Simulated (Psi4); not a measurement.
# B3LYP/6-31G(d) (spherical functions) run of CH7NOSi (SMILES CO[SiH2]N)

Aim: the vertical singlet–triplet gap of CH7NOSi at B3LYP/6-31G* (spherical functions), from 2 runs. 

The results are computed with Psi4 1.11.

4 further runs of the same task are left out: 4 that didn't finish.

## 1. The structure to begin with

CH7NOSi: 11 atoms, total charge 0, spin state singlet. SMILES: `CO[SiH2]N`. The coordinates come from a PBE0-D4/def2-TZVP relaxation. This is one conformer, not always the lowest.

Bond lengths: C1–O2 1.407 Å, O2–Si3 1.648 Å, Si3–N4 1.701 Å, C1–H5 1.097 Å, C1–H6 1.091 Å, C1–H7 1.097 Å, Si3–H8 1.488 Å, Si3–H9 1.488 Å, N4–H10 1.007 Å, N4–H11 1.007 Å. Some angles: C1–O2–Si3 122.1°, O2–Si3–N4 112.5°, O2–C1–H5 111.7°, O2–C1–H6 108.5°, O2–C1–H7 111.7°, O2–Si3–H8 108.4°, O2–Si3–H9 108.6°, N4–Si3–H8 108.4°, N4–Si3–H9 108.2°, Si3–N4–H10 120.7°.

## 2. Energy and forces at B3LYP/6-31G(d) (spherical functions)

Input file ch7nosi_ase.py:

```python
import numpy as np
from ase.calculators.psi4 import Psi4
from ase import Atoms

a = Atoms(['C', 'O', 'Si', 'N', 'H', 'H', 'H', 'H', 'H', 'H', 'H'], positions=[
    [-0.655300, 1.711900, 0.500200],
    [-0.610600, 0.508700, -0.227100],
    [0.533800, -0.642700, 0.054300],
    [0.344700, -2.006900, -0.943700],
    [0.258400, 2.302900, 0.362300],
    [-1.501500, 2.301200, 0.142400],
    [-0.790700, 1.531800, 1.573800],
    [0.421900, -1.079900, 1.472300],
    [1.874600, -0.055000, -0.212100],
    [-0.403400, -2.661100, -0.783300],
    [0.593600, -1.968000, -1.918400],
])
calc = Psi4(atoms=a, method='b3lyp', basis='6-31G*', memory='1600MB', num_threads=1, charge=0, multiplicity=1, label='calc', reference='rks')
calc.psi4.set_options({'puream': True, 'e_convergence': 1e-09, 'd_convergence': 1e-08, 'scf_type': 'pk', 'dft_radial_points': 99, 'dft_spherical_points': 590})
a.calc = calc

forces = a.get_forces()
print(f'energy: {a.get_potential_energy():.6f} eV')
print('forces / eV A^-1')
print(np.round(forces, 5))
```

Run with:

```bash
$ python ch7nosi_ase.py
```

calc.dat:

```text
[...]
  Running in c1 symmetry.
[...]
  Nuclear repulsion =  180.915586265184970
[...]
  Multiplicity = 1
[...]
  Nalpha       = 21
  Nbeta        = 21
[...]
    Number of basis functions: 74
[...]
   @RKS iter   1:  -461.44352628544181   -2.23588e-01   1.26177e-02 DIIS/ADIIS
[...]
   @RKS iter  11:  -461.83040833055270   -2.27374e-12   4.21641e-09 DIIS
[...]
    Orbital Energies [Eh]
    ---------------------
    Doubly Occupied:
       1A    -66.132561     2A    -19.125259     3A    -14.303225
       4A    -10.220792     5A     -5.287777     6A     -3.646710
       7A     -3.646128     8A     -3.645314     9A     -1.002293
      10A     -0.847330    11A     -0.679874    12A     -0.536858
      13A     -0.493461    14A     -0.457017    15A     -0.446043
      16A     -0.441019    17A     -0.381525    18A     -0.341229
      19A     -0.300824    20A     -0.269827    21A     -0.263512
[...]
  @RKS Final Energy:  -461.83040833055270
   => Energetics <=
    Nuclear Repulsion Energy =            180.9155862651849702
    One-Electron Energy =                -994.7773996687806175
    Two-Electron Energy =                 388.0554536660034159
    DFT Exchange-Correlation Energy =     -36.0240485929604830
    Empirical Dispersion Energy =           0.0000000000000000
    VV10 Nonlocal Energy =                  0.0000000000000000
    Total Energy =                       -461.8304083305527001
[...]
 Multipole Moments:
 ------------------------------------------------------------------------------------
     Multipole            Electronic (a.u.)      Nuclear  (a.u.)        Total (a.u.)
 ------------------------------------------------------------------------------------
 L = 1.  Multiply by 2.5417464519 to convert [e a0] to [Debye]
 Dipole X            :         -0.3688637            0.2110706           -0.1577932
 Dipole Y            :         -1.7969389            1.7989020            0.0019631
 Dipole Z            :         -1.4708303            1.3424450           -0.1283853
 Magnitude           :                                                    0.2034338
[...]
  -Total Gradient:
     Atom            X                  Y                   Z
    ------   -----------------  -----------------  -----------------
       1        0.000335147721    -0.003355011269    -0.001865538319
       2        0.007972588724    -0.002596223296     0.005387741885
       3       -0.007279021997    -0.000748367016    -0.006725951784
       4       -0.002544898706     0.005193862511     0.001076422598
       5       -0.001701944314    -0.001688564244     0.000049363779
       6        0.001670225980    -0.001464773816     0.000518441815
       7        0.000371576706    -0.000164001666    -0.002322250868
       8       -0.000506803093     0.001087396453    -0.000602592606
       9       -0.001172046250     0.000605714205     0.000170984095
      10        0.003846384519     0.003278588964    -0.000588959104
      11       -0.001007866667    -0.000121596504     0.004897439500
[...]
```

The script printed:

```text
energy: -12567.045519 eV
forces / eV A^-1
[[-0.01723  0.17252  0.09593]
 [-0.40997  0.1335  -0.27705]
 [ 0.3743   0.03848  0.34586]
 [ 0.13086 -0.26708 -0.05535]
 [ 0.08752  0.08683 -0.00254]
 [-0.08589  0.07532 -0.02666]
 [-0.01911  0.00843  0.11941]
 [ 0.02606 -0.05592  0.03099]
 [ 0.06027 -0.03115 -0.00879]
 [-0.19779 -0.16859  0.03029]
 [ 0.05183  0.00625 -0.25184]]
```

Wall time 43 s (1 thread of Intel Xeon Platinum 8259CL at 2.50GHz (Skylake/Cascade Lake), shared host); peak memory 0.87 GiB.

## 3. The triplet: a single-point energy at UB3LYP/6-31G(d) (spherical functions)

Input file run.py:

```python
import psi4

psi4.set_memory(1600000000)
psi4.set_num_threads(1)
psi4.core.set_output_file('ch7nosi.out', False)

mol = psi4.geometry("""
0 3
C     -0.655300     1.711900     0.500200
O     -0.610600     0.508700    -0.227100
Si     0.533800    -0.642700     0.054300
N      0.344700    -2.006900    -0.943700
H      0.258400     2.302900     0.362300
H     -1.501500     2.301200     0.142400
H     -0.790700     1.531800     1.573800
H      0.421900    -1.079900     1.472300
H      1.874600    -0.055000    -0.212100
H     -0.403400    -2.661100    -0.783300
H      0.593600    -1.968000    -1.918400
units angstrom
symmetry c1
""")

psi4.set_options({
    'basis': '6-31G*',
    'reference': 'uks',
    'puream': True,
    'e_convergence': 1e-09,
    'd_convergence': 1e-08,
    'scf_type': 'pk',
    'dft_radial_points': 99,
    'dft_spherical_points': 590,
    'maxiter': 100,
})

e, wfn = psi4.energy("b3lyp", return_wfn=True)
psi4.oeprop(wfn, "MAYER_INDICES", "LOWDIN_CHARGES", "DIPOLE")
print(f'b3lyp energy: {e:.10f} Eh')
```

Run with:

```bash
$ python run.py
```

ch7nosi.out:

```text
[...]
  Running in c1 symmetry.
[...]
  Nuclear repulsion =  180.915586265184970
[...]
  Multiplicity = 3
[...]
  Nalpha       = 22
  Nbeta        = 20
[...]
    Number of basis functions: 74
[...]
   @UKS iter   1:  -461.07204851085925    1.47890e-01   1.32694e-02 DIIS/ADIIS
[...]
   @UKS iter  20:  -461.57734602338456   -2.10321e-12   5.15080e-09 DIIS
[...]
   @S^2 Observed:                2.002417542E+00
[...]
    Orbital Energies [Eh]
    ---------------------
    Alpha Occupied:
       1A    -66.153681     2A    -19.141202     3A    -14.440850
       4A    -10.225664     5A     -5.311454     6A     -3.671435
       7A     -3.669825     8A     -3.667342     9A     -1.016675
      10A     -0.977574    11A     -0.690016    12A     -0.591261
      13A     -0.589059    14A     -0.499642    15A     -0.463412
      16A     -0.452346    17A     -0.428260    18A     -0.410642
      19A     -0.353541    20A     -0.311999    21A     -0.280071
      22A     -0.042278
    Alpha Virtual:
      23A      0.039406    24A      0.077397    25A      0.087825
[...]
  @UKS Final Energy:  -461.57734602338456
   => Energetics <=
    Nuclear Repulsion Energy =            180.9155862651849702
    One-Electron Energy =                -993.1305385454454608
    Two-Electron Energy =                 386.5985436808928739
    DFT Exchange-Correlation Energy =     -35.9609374240169544
    Empirical Dispersion Energy =           0.0000000000000000
    VV10 Nonlocal Energy =                  0.0000000000000000
    Total Energy =                       -461.5773460233845640
[...]
 Multipole Moments:
 ------------------------------------------------------------------------------------
     Multipole            Electronic (a.u.)      Nuclear  (a.u.)        Total (a.u.)
 ------------------------------------------------------------------------------------
 L = 1.  Multiply by 2.5417464519 to convert [e a0] to [Debye]
 Dipole X            :         -0.1475775            0.2110706            0.0634931
 Dipole Y            :         -1.9149581            1.7989020           -0.1160561
 Dipole Z            :         -1.3393478            1.3424450            0.0030972
 Magnitude           :                                                    0.1323252
[...]
```

The script printed:

```text
b3lyp energy: -461.5773460234 Eh
```

Wall time 74 s (1 thread of Intel Xeon Platinum 8259CL at 2.50GHz (Skylake/Cascade Lake), shared host); peak memory 0.85 GiB.

## 4. Outcome

At B3LYP/6-31G* (spherical functions):

| quantity | value |
| --- | --- |
| singlet: total energy | -461.83041 Eh |
| singlet: dipole moment | 0.52 D |
| singlet: HOMO energy | -7.17 eV |
| singlet: LUMO energy | 1.30 eV |
| singlet: HOMO–LUMO gap | 8.48 eV |
| singlet: largest force on an atom | 0.512 eV/Å |
| triplet: total energy | -461.57735 Eh |
| triplet: dipole moment | 0.34 D |
| triplet: HOMO energy (highest over α and β) | -1.15 eV |
| triplet: ⟨S²⟩ | 2.002 |
| vertical energy of the triplet above the singlet | 6.886 eV |

**Reading.** At this shape the triplet lies 6.89 eV (159 kcal/mol) above the singlet. The largest force (singlet) is 0.51 eV/Å: the shape isn't a stationary point for this species at this level.
